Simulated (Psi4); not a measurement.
# GeH3S (SMILES [S][GeH3]): UB3LYP/cc-pVDZ (sweep point 7)

What is the vertical ionisation energy of GeH3S at UB3LYP/cc-pVDZ (sweep point 7)? The job is set up through a Python script.

The results are computed with Psi4 1.11.

4 further runs of the same task are left out: 4 set aside as unsound or not needed.

## 1. The molecule

GeH3S: 5 atoms, total charge 0, spin state doublet. SMILES: `[S][GeH3]`. The coordinates come from a PBE0-D4/def2-TZVP relaxation.

Bond lengths: S1–Ge2 2.210 Å, Ge2–H3 1.536 Å, Ge2–H4 1.538 Å, Ge2–H5 1.536 Å. Angles: S1–Ge2–H3 110.7°, S1–Ge2–H4 104.4°, S1–Ge2–H5 110.7°, H3–Ge2–H4 110.3°, H3–Ge2–H5 110.4°, H4–Ge2–H5 110.3°.

## 2. A single-point energy at UB3LYP/cc-pVDZ (sweep point 7)

geh3s.py reads:

```python
import psi4

psi4.set_memory(1600000000)
psi4.set_num_threads(1)
psi4.set_output_file('output.dat', False)

molecule = psi4.geometry("""
0 2
S      1.402000    -0.324400     1.480500
Ge    -0.107800     0.003300    -0.099700
H     -1.018500     1.187500     0.257300
H      0.717800     0.325900    -1.356400
H     -0.943600    -1.265900    -0.323200
symmetry c1
""")

options = {'reference': 'uks', 'puream': True, 'scf_type': 'pk', 'dft_radial_points': 99, 'dft_spherical_points': 590, 'd_convergence': 1e-10, 'e_convergence': 1e-10, 'maxiter': 150}
psi4.set_options(options)

E = psi4.energy("b3lyp/cc-pVDZ", molecule=molecule)
print(f'total energy {E:.8f} hartree = {E * 27.211386:.5f} eV')
for k, v in sorted(psi4.core.scalar_variables().items()):
    print(f'{k:45s} {v:18.10f}')
```

Command:

```console
$ python geh3s.py
```

output.dat:

```text
[...]
  Running in c1 symmetry.
[...]
  Nuclear repulsion =  164.574407384303015
[...]
  Multiplicity = 2
[...]
  Nalpha       = 26
  Nbeta        = 25
[...]
    Number of basis functions: 60
[...]
   @UKS iter   1: -2476.24379407274546   -2.82869e+00   1.94833e-02 DIIS/ADIIS
[...]
   @UKS iter  21: -2477.00057988913886    1.36424e-12   5.32474e-11 DIIS
[...]
   @S^2 Observed:                7.529839998E-01
[...]
    Orbital Energies [Eh]
    ---------------------
    Alpha Occupied:
       1A   -398.802422     2A    -88.891459     3A    -49.845228
       4A    -44.367373     5A    -44.366675     6A    -44.366459
       7A     -7.953161     8A     -6.260140     9A     -5.923854
      10A     -5.912787    11A     -5.905632    12A     -4.432568
      13A     -4.430027    14A     -4.429314    15A     -1.250813
      16A     -1.249729    17A     -1.248791    18A     -1.246263
      19A     -1.246134    20A     -0.718275    21A     -0.553119
      22A     -0.375986    23A     -0.365478    24A     -0.336066
      25A     -0.300516    26A     -0.261224
    Alpha Virtual:
[...]
  @UKS Final Energy: -2477.00057988913886
   => Energetics <=
    Nuclear Repulsion Energy =            164.5744073843030151
    One-Electron Energy =               -3773.4667022358262329
    Two-Electron Energy =                1217.0592734944934818
    DFT Exchange-Correlation Energy =     -85.1675585321091404
    Empirical Dispersion Energy =           0.0000000000000000
    VV10 Nonlocal Energy =                  0.0000000000000000
    Total Energy =                      -2477.0005798891388622
[...]
 Multipole Moments:
 ------------------------------------------------------------------------------------
     Multipole            Electronic (a.u.)      Nuclear  (a.u.)        Total (a.u.)
 ------------------------------------------------------------------------------------
 L = 1.  Multiply by 2.5417464519 to convert [e a0] to [Debye]
 Dipole X            :         -2.3926219            2.0172797           -0.3753422
 Dipole Y            :          0.4825888           -0.4002054            0.0823834
 Dipole Z            :         -2.3488966            1.9523111           -0.3965855
 Magnitude           :                                                    0.5522218
[...]
```

The script printed:

```text
total energy -2477.00057989 hartree = -67402.61890 eV
CURRENT ENERGY                                  -2477.0005798891
CURRENT REFERENCE ENERGY                        -2477.0005798891
DD SOLVATION ENERGY                                 0.0000000000
DFT FUNCTIONAL TOTAL ENERGY                     -2477.0005798891
DFT TOTAL ENERGY                                -2477.0005798891
DFT VV10 ENERGY                                     0.0000000000
DFT XC ENERGY                                     -85.1675585321
GRID ELECTRONS ALPHA                               26.0000000288
GRID ELECTRONS BETA                                25.0000000460
GRID ELECTRONS TOTAL                               51.0000000748
NUCLEAR REPULSION ENERGY                          164.5744073843
ONE-ELECTRON ENERGY                             -3773.4667022358
PCM POLARIZATION ENERGY                             0.0000000000
PE ENERGY                                           0.0000000000
SCF ITERATION ENERGY                            -2477.0005798891
SCF ITERATIONS                                     21.0000000000
SCF TOTAL ENERGY                                -2477.0005798891
TWO-ELECTRON ENERGY                              1217.0592734945
XC GRID RADIAL POINTS                              99.0000000000
XC GRID SPHERICAL POINTS                          590.0000000000
XC GRID TOTAL POINTS                           276159.0000000000
```

Run time: 31 s. Hardware: 1 thread of AMD EPYC 7R43 (Zen 3), shared host; peak memory 0.94 GiB.

## 3. The singlet cation

run.py reads:

```python
import psi4

psi4.set_memory('1600 MB')
psi4.set_num_threads(1)
psi4.set_output_file('psi4.out', False)

mol = psi4.geometry("""
1 1
S      1.402000    -0.324400     1.480500
Ge    -0.107800     0.003300    -0.099700
H     -1.018500     1.187500     0.257300
H      0.717800     0.325900    -1.356400
H     -0.943600    -1.265900    -0.323200
symmetry c1
""")

psi4.set_options({
    'basis': 'cc-pVDZ',
    'puream': True,
    'scf_type': 'pk',
    'dft_radial_points': 99,
    'dft_spherical_points': 590,
    'd_convergence': 1e-10,
    'e_convergence': 1e-10,
})

result = psi4.energy('B3LYP')
print('E =', round(result, 9))
```

Command:

```console
$ python run.py
```

psi4.out:

```text
[...]
  Running in c1 symmetry.
[...]
  Nuclear repulsion =  164.574407384303015
[...]
  Multiplicity = 1
[...]
  Nalpha       = 25
  Nbeta        = 25
[...]
    Number of basis functions: 60
[...]
   @RKS iter   1: -2475.81836695848187   -2.40326e+00   1.97764e-02 ADIIS/DIIS
[...]
   @RKS iter  19: -2476.60256877930351    4.54747e-13   2.52303e-11 DIIS
[...]
    Orbital Energies [Eh]
    ---------------------
    Doubly Occupied:
       1A   -399.041774     2A    -89.219081     3A    -50.085037
       4A    -44.607532     5A    -44.606525     6A    -44.605725
       7A     -8.274969     8A     -6.499841     9A     -6.247917
      10A     -6.231892    11A     -6.224857    12A     -4.673501
      13A     -4.670174    14A     -4.667084    15A     -1.492120
      16A     -1.490383    17A     -1.487589    18A     -1.485228
      19A     -1.484710    20A     -0.985526    21A     -0.788914
      22A     -0.603586    23A     -0.594303    24A     -0.588314
      25A     -0.521482
[...]
  @RKS Final Energy: -2476.60256877930351
   => Energetics <=
    Nuclear Repulsion Energy =            164.5744073843030151
    One-Electron Energy =               -3760.1717892355163713
    Two-Electron Energy =                1203.8858080228578729
    DFT Exchange-Correlation Energy =     -84.8909949509478849
    Empirical Dispersion Energy =           0.0000000000000000
    VV10 Nonlocal Energy =                  0.0000000000000000
    Total Energy =                      -2476.6025687793035104
[...]
 Multipole Moments:
 ------------------------------------------------------------------------------------
     Multipole            Electronic (a.u.)      Nuclear  (a.u.)        Total (a.u.)
 ------------------------------------------------------------------------------------
 L = 1.  Multiply by 2.5417464519 to convert [e a0] to [Debye]
 Dipole X            :         -1.7270637            2.0172797            0.2902159
 Dipole Y            :          0.3942296           -0.4002054           -0.0059758
 Dipole Z            :         -1.8895189            1.9523111            0.0627922
 Magnitude           :                                                    0.2969914
[...]
```

Standard output:

```text
E = -2476.602568779
```

It took 21 s on 1 thread of AMD EPYC 7R43 (Zen 3), shared host; peak memory 0.94 GiB.

## 4. Summary of results

At UB3LYP/cc-pVDZ (sweep point 7):

| quantity | value |
| --- | --- |
| doublet GeH3S: total energy | -2477.00058 Eh |
| doublet GeH3S: dipole moment | 1.40 D |
| doublet GeH3S: HOMO energy (highest over α and β) | -6.76 eV |
| doublet GeH3S: LUMO energy (lowest over α and β) | -4.67 eV |
| doublet GeH3S: ⟨S²⟩ | 0.753 |
| singlet cation: total energy | -2476.60257 Eh |
| singlet cation: HOMO energy | -14.19 eV |
| singlet cation: LUMO energy | -13.32 eV |
| singlet cation: HOMO–LUMO gap | 0.87 eV |
| vertical ionisation energy (to the singlet cation) | 10.830 eV |

**Reading.** Removing an electron at fixed nuclei costs 10.83 eV (1045 kJ/mol). Only the singlet of the ionised species was computed; a triplet could lie lower.
